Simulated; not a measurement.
# A two-dimensional sheet of SnO₂ of the 1H type: a line through an energy map

Aim: follow the energy of a two-dimensional sheet of SnO₂ of the 1H type (3 atoms in the cell) along one coordinate, lattice constant a of the sheet (both vectors scaled alike), with the other held at thickness: height of O2 above O3, all heights scaled alike = 2.290 Å.

Program: an electronic-structure code. Level of theory: DFT PBE+D3(BJ), scalar-relativistic, plane waves, PAW. These are calculated values, not measurements.

21 further runs of the same task are left out: 1 that didn't finish, 20 set aside as unsound or not needed.

## 1. The structure to begin with

It takes space group P-6m2 (No. 187, hexagonal). The conventional cell has a = 2.843 Å, b = 2.843 Å, c = 32.000 Å, α = 90.00°, β = 90.00°, γ = 120.00°. Sn (site symmetry -6m2) has 6 O at 2.00 Å as nearest neighbours. O (site symmetry 3m) has 3 Sn at 2.00 Å as nearest neighbours.

Coordinates:

```cif
data_structure
_symmetry_space_group_name_H-M 'P-6m2'
_symmetry_Int_Tables_number 187
_cell_length_a 2.8430
_cell_length_b 2.8430
_cell_length_c 32.0000
_cell_angle_alpha 90.000
_cell_angle_beta 90.000
_cell_angle_gamma 120.000
_cell_volume 223.99
loop_
_atom_site_label
_atom_site_type_symbol
_atom_site_symmetry_multiplicity
_atom_site_Wyckoff_symbol
_atom_site_fract_x
_atom_site_fract_y
_atom_site_fract_z
_atom_site_occupancy
Sn1 Sn 1 b 0.00000 0.00000 0.50000 1
O1 O 2 h 0.33333 0.66667 0.53578 1
```

This is the geometry of the first run shown, built on a cell relaxed beforehand with the same method.

## 2. What is varied

Atoms count from 1 in the order of the input.

The lattice constant and the thickness of a sheet are varied, nothing relaxed.

- lattice constant a of the sheet (both vectors scaled alike): 7 values from 2.843 to 3.337 Å
- thickness: height of O2 above O3, all heights scaled alike: 7 values from 2.205 to 2.717 Å

Nothing else is relaxed. Points are written as (first, second).

## 3. The run at (2.843 Å, 2.290 Å)

The sheet is isolated along c: the input cuts the Coulomb interaction between periodic copies.

Contents of input.yaml:

```yaml
crystal:
  lattice:
    - [2.843, 0.0, 0.0]
    - [-1.4215, 2.462110223, 0.0]
    - [0.0, 0.0, 32.0]
  atoms:
    - { symbol: Sn, position: [0.0, 0.0, 0.5] }
    - { symbol: O, position: [0.3333333333, 0.6666666667, 0.53578125] }
    - { symbol: O, position: [0.3333333333, 0.6666666667, 0.46421875] }
  periodic: [true, true, false]
basis:
  ecutwfc: 420
kpoints:
  mp_grid: { grid: [12, 12, 1] }
hamiltonian:
  xc: pbe
  pseudopotentials: { kind: paw, paw: { folder: soft_1 } }
  dispersion: d3bj
scf:
  occupations: { method: gaussian, width: 0.02 }
output:
  forces: true
  stress: true
  eigenvalues: true
```

The run is started by

```bash
dft run input.yaml --threads 1 --pin off --max-ram 3072MiB --backend cpu --events-out ev --progress --plain --runs-dir out
```

What it wrote:

```text
Warning: RAYON_NUM_THREADS=1 ignored (pool sized by the plan → 1); use --threads N
Engine: dft, aarch64-unknown-linux-gnu
Pseudopotentials: kind: paw
Pseudopotential: Sn, paw, valence charge 14, recommended cutoff 420 eV (normal), <dir>
Pseudopotential: O, paw, valence charge 6, recommended cutoff 420 eV (normal), <dir>
Functional definition: PBE
  parameter kappa = 0.804
  parameter beta = 0.06672455060314922
  exchange = pbe_x(kappa = kappa, mu = beta*pi^2/3)
  correlation = pbe_c(beta = beta)
Crystal: 3 atoms, lattice volume = 223.993 Å³
Basis set: ecut = 420 eV, 4379 PW (Γ), exchange–correlation on 40×40×432 points (8 copies of the dense FFT grid, shifted against one another)
Bands: 17, of which v1, the nominal top of the filled ones, is band 13 counted from 1 (12 counted from 0)
Symmetry: 12 space group operations
Space group: P-6m2 (ITA 187), of the structure as read, at distance tolerance 6.1e-5 Å
k-points: 19 of 144 (time reversal used)
Non-local potential: Sn, projectors of the file, l = 0: 2, l = 1: 2, l = 2: 2, l = 3: 1
Non-local potential: O, projectors of the file, l = 0: 2, l = 1: 2, l = 2: 1
PAW form: soft (Blöchl's): semilocal exchange-correlation on the pseudo side does not see the compensation charge
PAW one-centre angular grid: Sn, 590 points (default); XC on 64 Gauss nodes
PAW one-centre angular grid: O, 110 points (default); XC on 64 Gauss nodes
Initial density: superposition of atomic densities (neutral atoms: chi_scale 0, normalization atom)
Initial wavefunctions: pseudopotential atomic-orbital guess
Functional: x = pbe(κ = 0.804, μ = 0.2195149727645171), c = pbe(β = 0.06672455060314922)
SCF iter   1: F=—  HF=-7159.419611 eV  |F-HF|=—  |Δ(HF+E_count)|=         —  Δρ=6.96e-2  dr2=1.10e1  ethr=3.10e-3  ⟨swp⟩=15.8  Hψ=3549  notcnv=0
preconditioner: auto → Resta (q_TF=auto, 1.906 Å⁻¹)  ε∞=1.4  [insulator: Δε(μ)=3.464 eV  Ē_g=20.716 eV  σ=0.020 eV  W_gap=1.00  n_scr=18 (ndim 8)  ℏωp=12.7 eV  f_vac=0.819  D(μ)=0.00/eV (n_scr^D=0)  ε∞_Penn≈1.4  vacuum switching on, ρ_ref=3.1e-2 e/Å³]
SCF iter   2: F=—  HF=-7156.665439 eV  |F-HF|=—  |Δ(HF+E_count)|=    2.75e0  Δρ=3.47e-2  dr2=1.49e0  ethr=3.10e-3  ⟨swp⟩=6.8  Hψ=1442  notcnv=0
SCF iter   3: F=—  HF=-7156.244979 eV  |F-HF|=—  |Δ(HF+E_count)|=   4.20e-1  Δρ=9.95e-3  dr2=9.41e-2  ethr=3.10e-3  ⟨swp⟩=4.7  Hψ=1012  notcnv=0
SCF iter   4: F=—  HF=-7156.243042 eV  |F-HF|=—  |Δ(HF+E_count)|=   1.94e-3  Δρ=1.09e-3  dr2=2.68e-3  ethr=3.62e-4  ⟨swp⟩=3.9  Hψ=824  notcnv=0
SCF iter   5: F=—  HF=-7156.241650 eV  |F-HF|=—  |Δ(HF+E_count)|=   1.39e-3  Δρ=3.15e-4  dr2=1.20e-4  ethr=1.03e-5  ⟨swp⟩=5.4  Hψ=1105  notcnv=0
SCF iter   6: F=—  HF=-7156.241656 eV  |F-HF|=—  |Δ(HF+E_count)|=   5.99e-6  Δρ=8.27e-5  dr2=7.53e-6  ethr=4.62e-7  ⟨swp⟩=3.4  Hψ=779  notcnv=0
SCF iter   7: F=—  HF=-7156.241697 eV  |F-HF|=—  |Δ(HF+E_count)|=   4.04e-5  Δρ=1.80e-5  dr2=3.86e-7  ethr=2.90e-8  ⟨swp⟩=3.4  Hψ=776  notcnv=0
SCF iter   8: F=-7156.241696 eV  HF=-7156.241696 eV  |F-HF|=2.40e-9  |Δ(HF+E_count)|=   2.65e-7  Δρ=2.35e-6  dr2=6.78e-9  ethr=3.85e-10  ⟨swp⟩=21.4  Hψ=3021  notcnv=0
SCF 1 converged in 8 iterations: F = -7156.241696 eV  dr2 = 6.78e-9
SCF converged after 8 iterations
Free energy (F): -7156.241696 eV
Harris-Foulkes:  -7156.241696 eV  (|F-HF|=2.40e-9)
Internal energy: -7156.241696 eV  (E = F + TS)
E sigma→0 (E₀):  -7156.241696 eV
Fermi energy:    -7.869821 eV
--- Per-component energies (eV) ---
  E_band       = -535.631741
  E_kinetic    = 520.163055
  E_local      = -62127.362231  (includes V_loc(G=0)·N_el)
  E_nonlocal   = 253.066576
  E_hartree    = 30751.285154
  E_xc         = -271.720294
  E_vxc        = -266.978195  (∫ρ·V_xc dr)
  E_paw        = -4700.400119  (= ΣΔE_a)
  E_vpaw       = -417.098426  (= ΣTr[D̂ρ^β])
  E_aug_tail   = 0.001872  (compensation charges beyond the density's cutoff)
  E_ewald      = 28419.175503
  E_disp       = -0.451211  (pairwise vdW)
  E_smearing   = -0.000000  (= −TS)
  E_closure    = 0.000000  (closes the sum)
  Σ components = -7156.241696   (vs F -7156.241696, Δ=0.00e0)
--- Forces (eV/Å), atoms counted from 1 ---
  atom   1  Sn     0.00000000     0.00000000     0.00000000
  atom   2  O      0.00000000    -0.00000000     3.81302707
  atom   3  O     -0.00000000    -0.00000000    -3.81302707
  max |Σ_I F_I| component: 0.00e0 eV/Å
--- 2D stress c σ (N/m, compression-positive) ---
       30.345248       0.000000       0.000000
        0.000000      30.345248       0.000000
        0.000000       0.000000       0.000000
  P = ½ c Tr σ = 30.3452 N/m
--- Band table (eV; the first three rows and the last of 19) ---
  k-point 0: bands = ["-29.8223", "-29.3509", "-29.3509", "-28.6947", "-28.6947", "-28.3493", "-26.3260", "-14.0810", "-9.9125", "-9.9125", "-9.5861", "-9.4257", "-9.4257", "-7.2366", "-1.1711 (-1.1711°)", "-0.3460", "0.0259"]
  k-point 1: bands = ["-29.8572", "-29.3048", "-29.2900", "-28.8501", "-28.7050", "-28.2510", "-26.1023", "-14.1059", "-10.4667", "-10.0450", "-9.7529", "-9.5231", "-9.4301", "-6.6923", "-0.8424 (-0.8424°)", "-0.1918", "0.2352"]
  k-point 2: bands = ["-29.9715", "-29.1839", "-29.1770", "-29.1113", "-28.7330", "-27.9536", "-25.5752", "-14.2524", "-11.4543", "-10.5444", "-10.3991", "-9.4420", "-9.3515", "-5.6880", "-0.0820 (-0.0820°)", "0.2494", "0.8489"]
  k-point 18: bands = ["-30.1821", "-29.9852", "-29.0739", "-28.9894", "-28.5712", "-25.3708", "-23.4726", "-15.7470", "-14.9335", "-12.6118", "-11.9730", "-10.7777", "-8.5033", "-2.8863", "-1.0989", "4.3180", "4.3491"]
  ° read free of the cell's end (the report's vacuum.weakly_bound_levels)
```

It took 13 s on 1 thread of Arm Neoverse V1, shared host; peak memory 0.39 GiB.

Read from this run: gap on the mesh 1.27 eV; ionisation potential 8.50 eV; electron affinity 7.24 eV.

## 4. Point (2.925 Å, 2.290 Å)

Edit input.yaml of step 3 so:

```diff
@@ -2,4 +2,4 @@
   lattice:
-    - [2.843, 0.0, 0.0]
-    - [-1.4215, 2.462110223, 0.0]
+    - [2.925, 0.0, 0.0]
+    - [-1.4625, 2.5331243061, 0.0]
     - [0.0, 0.0, 32.0]
```

The run is started by

```bash
dft run input.yaml --threads 1 --pin off --max-ram 3072MiB --backend cpu --events-out ev --progress --plain --runs-dir out
```

What it wrote:

```text
Warning: RAYON_NUM_THREADS=1 ignored (pool sized by the plan → 1); use --threads N
[... 9 set-up lines as earlier in the session ...]
Crystal: 3 atoms, lattice volume = 237.100 Å³
Basis set: ecut = 420 eV, 4583 PW (Γ), exchange–correlation on 40×40×432 points (8 copies of the dense FFT grid, shifted against one another)
Bands: 17, of which v1, the nominal top of the filled ones, is band 13 counted from 1 (12 counted from 0)
[... 1 set-up line as earlier in the session ...]
Space group: P-6m2 (ITA 187), of the structure as read, at distance tolerance 6.2e-5 Å
k-points: 19 of 144 (time reversal used)
[... 8 set-up lines as earlier in the session ...]
SCF iter   1: F=—  HF=-7160.030000 eV  |F-HF|=—  |Δ(HF+E_count)|=         —  Δρ=6.68e-2  dr2=1.11e1  ethr=3.10e-3  ⟨swp⟩=14.4  Hψ=3304  notcnv=0
preconditioner: auto → Resta (q_TF=auto, 1.888 Å⁻¹)  ε∞=1.4  [insulator: Δε(μ)=3.069 eV  Ē_g=20.138 eV  σ=0.020 eV  W_gap=1.00  n_scr=18 (ndim 8)  ℏωp=12.3 eV  f_vac=0.819  D(μ)=0.00/eV (n_scr^D=0)  ε∞_Penn≈1.4  vacuum switching on, ρ_ref=2.9e-2 e/Å³]
SCF iter   2: F=—  HF=-7157.349177 eV  |F-HF|=—  |Δ(HF+E_count)|=    2.68e0  Δρ=3.61e-2  dr2=1.74e0  ethr=3.10e-3  ⟨swp⟩=6.4  Hψ=1445  notcnv=0
SCF iter   3: F=—  HF=-7156.862213 eV  |F-HF|=—  |Δ(HF+E_count)|=   4.87e-1  Δρ=9.90e-3  dr2=1.01e-1  ethr=3.10e-3  ⟨swp⟩=4.4  Hψ=1022  notcnv=0
SCF iter   4: F=—  HF=-7156.856948 eV  |F-HF|=—  |Δ(HF+E_count)|=   5.26e-3  Δρ=1.25e-3  dr2=2.79e-3  ethr=3.90e-4  ⟨swp⟩=3.5  Hψ=825  notcnv=0
SCF iter   5: F=—  HF=-7156.855350 eV  |F-HF|=—  |Δ(HF+E_count)|=   1.60e-3  Δρ=3.44e-4  dr2=1.42e-4  ethr=1.07e-5  ⟨swp⟩=4.9  Hψ=1037  notcnv=0
SCF iter   6: F=—  HF=-7156.855347 eV  |F-HF|=—  |Δ(HF+E_count)|=   2.25e-6  Δρ=1.08e-4  dr2=1.32e-5  ethr=5.45e-7  ⟨swp⟩=3.2  Hψ=767  notcnv=0
SCF iter   7: F=—  HF=-7156.855372 eV  |F-HF|=—  |Δ(HF+E_count)|=   2.46e-5  Δρ=1.69e-5  dr2=4.47e-7  ethr=5.09e-8  ⟨swp⟩=3.4  Hψ=759  notcnv=0
SCF iter   8: F=-7156.855372 eV  HF=-7156.855372 eV  |F-HF|=5.82e-10  |Δ(HF+E_count)|=   2.70e-7  Δρ=2.26e-6  dr2=7.49e-9  ethr=3.85e-10  ⟨swp⟩=20.8  Hψ=2896  notcnv=0
SCF 1 converged in 8 iterations: F = -7156.855372 eV  dr2 = 7.49e-9
SCF converged after 8 iterations
Free energy (F): -7156.855372 eV
Harris-Foulkes:  -7156.855372 eV  (|F-HF|=5.82e-10)
Internal energy: -7156.855372 eV  (E = F + TS)
E sigma→0 (E₀):  -7156.855372 eV
Fermi energy:    -7.904276 eV
--- Per-component energies (eV) ---
  E_band       = -532.024552
  E_kinetic    = 515.559215
  E_local      = -58805.890456  (includes V_loc(G=0)·N_el)
  E_nonlocal   = 251.951018
  E_hartree    = 29093.915565
  E_xc         = -270.494644
  E_vxc        = -265.318436  (∫ρ·V_xc dr)
  E_paw        = -4699.546024  (= ΣΔE_a)
  E_vpaw       = -416.166044  (= ΣTr[D̂ρ^β])
  E_aug_tail   = 0.001941  (compensation charges beyond the density's cutoff)
  E_ewald      = 26758.072001
  E_disp       = -0.423988  (pairwise vdW)
  E_smearing   = -0.000000  (= −TS)
  E_closure    = 0.000000  (closes the sum)
  Σ components = -7156.855372   (vs F -7156.855372, Δ=0.00e0)
--- Forces (eV/Å), atoms counted from 1 ---
  atom   1  Sn    -0.00000000     0.00000000    -0.00000000
  atom   2  O     -0.00000000     0.00000000     3.13164964
  atom   3  O      0.00000000    -0.00000000    -3.13164964
  max |Σ_I F_I| component: 4.44e-16 eV/Å
--- 2D stress c σ (N/m, compression-positive) ---
       18.217616       0.000000       0.000000
        0.000000      18.217616       0.000000
        0.000000       0.000000       0.000000
  P = ½ c Tr σ = 18.2176 N/m
--- Band table (eV; the first three rows and the last of 19) ---
  k-point 0: bands = ["-29.4649", "-29.2416", "-29.2416", "-28.7134", "-28.7134", "-28.0292", "-25.9048", "-13.8784", "-9.9769", "-9.9769", "-9.3984", "-9.3984", "-9.2608", "-7.4664", "-1.6464 (-1.6464°)", "-0.3567", "-0.0435"]
  k-point 1: bands = ["-29.5325", "-29.2046", "-29.1706", "-28.8206", "-28.7213", "-27.9230", "-25.7372", "-13.9158", "-10.4917", "-10.0997", "-9.7017", "-9.4044", "-9.2081", "-6.9399", "-1.3019 (-1.3019°)", "-0.2130", "0.1375"]
  k-point 2: bands = ["-29.6733", "-29.1023", "-29.0686", "-29.0208", "-28.7429", "-27.6139", "-25.3190", "-14.0998", "-11.3797", "-10.4349", "-10.4272", "-9.4209", "-9.0620", "-5.9679", "-0.4792 (-0.4792°)", "0.1895", "0.6823"]
  k-point 18: bands = ["-29.8990", "-29.7282", "-29.0029", "-28.9407", "-28.6121", "-25.3593", "-23.5656", "-15.5622", "-14.5771", "-12.3268", "-11.8052", "-10.6341", "-8.3424", "-2.8764", "-1.7628", "3.5593", "3.6801"]
  ° read free of the cell's end (the report's vacuum.weakly_bound_levels)
```

Wall time 13 s (1 thread of Arm Neoverse V1, shared host); peak memory 0.39 GiB.

Read from this run: gap on the mesh 0.88 eV; ionisation potential 8.34 eV; electron affinity 7.47 eV.

## 5. The run at (3.090 Å, 2.290 Å)

Edit input.yaml of step 4 so:

```diff
@@ -2,4 +2,4 @@
   lattice:
-    - [2.925, 0.0, 0.0]
-    - [-1.4625, 2.5331243061, 0.0]
+    - [3.09, 0.0, 0.0]
+    - [-1.545, 2.6760184977, 0.0]
     - [0.0, 0.0, 32.0]
```

The run is started by

```bash
dft run input.yaml --threads 1 --pin off --max-ram 3072MiB --backend cpu --events-out ev --progress --plain --runs-dir out
```

What it wrote, shortened:

```text
[...]
SCF converged after 8 iterations
Free energy (F): -7157.339233 eV
[...]
E sigma→0 (E₀):  -7157.339233 eV
Fermi energy:    -7.942690 eV
[...]
--- Forces (eV/Å), atoms counted from 1 ---
  atom   1  Sn     0.00000000    -0.00000000     0.00000000
  atom   2  O     -0.00000000     0.00000000     2.28110561
  atom   3  O      0.00000000     0.00000000    -2.28110561
[...]
--- 2D stress c σ (N/m, compression-positive) ---
        1.434948       0.000000       0.000000
        0.000000       1.434948       0.000000
        0.000000       0.000000       0.000000
  P = ½ c Tr σ = 1.4349 N/m
--- Band table (eV; the first three rows and the last of 19) ---
  k-point 0: bands = ["-29.1279", "-29.1108", "-29.1108", "-28.7760", "-28.7760", "-27.2337", "-25.1557", "-13.5048", "-10.0190", "-10.0190", "-9.2824", "-9.2824", "-8.6715", "-7.8794", "-2.5286", "-0.3797", "-0.1046"]
[...]
  ° read free of the cell's end (the report's vacuum.weakly_bound_levels)
```

It took 10 s on 1 thread of Arm Neoverse V1, shared host; peak memory 0.42 GiB.

This gives gap on the mesh 0.13 eV (a mesh can miss band crossings, so it may be none).

## 6. Point (3.172 Å, 2.290 Å)

Edit input.yaml of step 5 so:

```diff
@@ -2,4 +2,4 @@
   lattice:
-    - [3.09, 0.0, 0.0]
-    - [-1.545, 2.6760184977, 0.0]
+    - [3.172, 0.0, 0.0]
+    - [-1.586, 2.7470325808, 0.0]
     - [0.0, 0.0, 32.0]
```

The run is started by

```bash
dft run input.yaml --threads 1 --pin off --max-ram 3072MiB --backend cpu --events-out ev --progress --plain --runs-dir out
```

What it wrote, shortened:

```text
Warning: RAYON_NUM_THREADS=1 ignored (pool sized by the plan → 1); use --threads N
[...]
[... 4 set-up lines as earlier in the session ...]
[...]
Crystal: 3 atoms, lattice volume = 278.835 Å³
Basis set: ecut = 420 eV, 5471 PW (Γ), exchange–correlation on 48×48×432 points (8 copies of the dense FFT grid, shifted against one another)
Bands: 17, of which v1, the nominal top of the filled ones, is band 13 counted from 1 (12 counted from 0)
[... 1 set-up line as earlier in the session ...]
Space group: P-6m2 (ITA 187), of the structure as read, at distance tolerance 6.5e-5 Å
k-points: 19 of 144 (time reversal used)
[...]
SCF iter   1: F=—  HF=-7160.556876 eV  |F-HF|=—  |Δ(HF+E_count)|=         —  Δρ=6.04e-2  dr2=1.19e1  ethr=3.10e-3  ⟨swp⟩=11.2  Hψ=2716  notcnv=0
[...]
SCF iter   8: F=-7157.301857 eV  HF=-7157.301856 eV  |F-HF|=3.41e-7  |Δ(HF+E_count)|=   1.88e-6  Δρ=4.33e-6  dr2=3.81e-8  ethr=3.85e-10  ⟨swp⟩=14.8  Hψ=2546  notcnv=0
[...]
SCF converged after 8 iterations
Free energy (F): -7157.301857 eV
[...]
E sigma→0 (E₀):  -7157.301689 eV
Entropy (-TS):   -0.000335 eV (-0.112 meV/atom)
Fermi energy:    -7.837895 eV
[...]
--- Forces (eV/Å), atoms counted from 1 ---
  atom   1  Sn     0.00000000    -0.00000000     0.00000000
  atom   2  O     -0.00000000     0.00000000     1.99514055
  atom   3  O     -0.00000000     0.00000000    -1.99514055
[...]
--- 2D stress c σ (N/m, compression-positive) ---
       -3.908805       0.000000       0.000000
       -0.000000      -3.908805       0.000000
        0.000000       0.000000       0.000000
  P = ½ c Tr σ = -3.9088 N/m
--- Band table (eV; the first three rows and the last of 19) ---
  k-point 0: bands = ["-29.0591", "-29.0591", "-29.0523", "-28.7955", "-28.7955", "-26.8157", "-24.8271", "-13.3409", "-10.0028", "-10.0028", "-9.2011", "-9.2011", "-8.4128", "-8.0488", "-2.8972", "-0.3944", "-0.1242"]
[...]
```

It took 10 s on 1 thread of Arm Neoverse V1, shared host; peak memory 0.42 GiB.

Read from this run: work function 7.84 eV.

## 7. Point (3.255 Å, 2.290 Å)

Edit input.yaml of step 6 so:

```diff
@@ -2,4 +2,4 @@
   lattice:
-    - [3.172, 0.0, 0.0]
-    - [-1.586, 2.7470325808, 0.0]
+    - [3.255, 0.0, 0.0]
+    - [-1.6275, 2.8189126893, 0.0]
     - [0.0, 0.0, 32.0]
```

The run is started by

```bash
dft run input.yaml --threads 1 --pin off --max-ram 3072MiB --backend cpu --events-out ev --progress --plain --runs-dir out
```

What it wrote, shortened:

```text
Warning: RAYON_NUM_THREADS=1 ignored (pool sized by the plan → 1); use --threads N
[...]
[... 4 set-up lines as earlier in the session ...]
[...]
Crystal: 3 atoms, lattice volume = 293.618 Å³
Basis set: ecut = 420 eV, 5879 PW (Γ), exchange–correlation on 48×48×432 points (8 copies of the dense FFT grid, shifted against one another)
Bands: 17, of which v1, the nominal top of the filled ones, is band 13 counted from 1 (12 counted from 0)
[... 1 set-up line as earlier in the session ...]
Space group: P-6m2 (ITA 187), of the structure as read, at distance tolerance 6.6e-5 Å
k-points: 19 of 144 (time reversal used)
[...]
SCF iter   1: F=—  HF=-7160.424337 eV  |F-HF|=—  |Δ(HF+E_count)|=         —  Δρ=5.90e-2  dr2=1.23e1  ethr=3.10e-3  ⟨swp⟩=10.3  Hψ=2500  notcnv=0
[...]
SCF iter  10: F=-7157.129963 eV  HF=-7157.129963 eV  |F-HF|=5.84e-8  |Δ(HF+E_count)|=   1.26e-7  Δρ=2.14e-6  dr2=1.07e-8  ethr=3.85e-10  ⟨swp⟩=11.9  Hψ=2076  notcnv=0
[...]
SCF converged after 10 iterations
Free energy (F): -7157.129963 eV
[...]
E sigma→0 (E₀):  -7157.129246 eV
Entropy (-TS):   -0.001433 eV (-0.478 meV/atom)
Fermi energy:    -7.707077 eV
[...]
--- Forces (eV/Å), atoms counted from 1 ---
  atom   1  Sn     0.00000000     0.00000000     0.00000000
  atom   2  O     -0.00000000    -0.00000000     1.54974575
  atom   3  O      0.00000000    -0.00000000    -1.54974575
[...]
--- 2D stress c σ (N/m, compression-positive) ---
       -7.196906      -0.000000       0.000000
        0.000000      -7.196906       0.000000
        0.000000       0.000000       0.000000
  P = ½ c Tr σ = -7.1969 N/m
--- Band table (eV; the first three rows and the last of 19) ---
  k-point 0: bands = ["-28.9457", "-28.9457", "-28.9344", "-28.7401", "-28.7401", "-26.3832", "-24.5097", "-13.1770", "-9.9447", "-9.9447", "-9.0916", "-9.0916", "-8.1788", "-8.1696", "-3.1916", "-0.4118", "-0.1370"]
[...]
```

Run time: 11 s. Hardware: 1 thread of Arm Neoverse V1, shared host; peak memory 0.43 GiB.

Read from this run: work function 7.71 eV.

(Continued in part 2 of 2.)
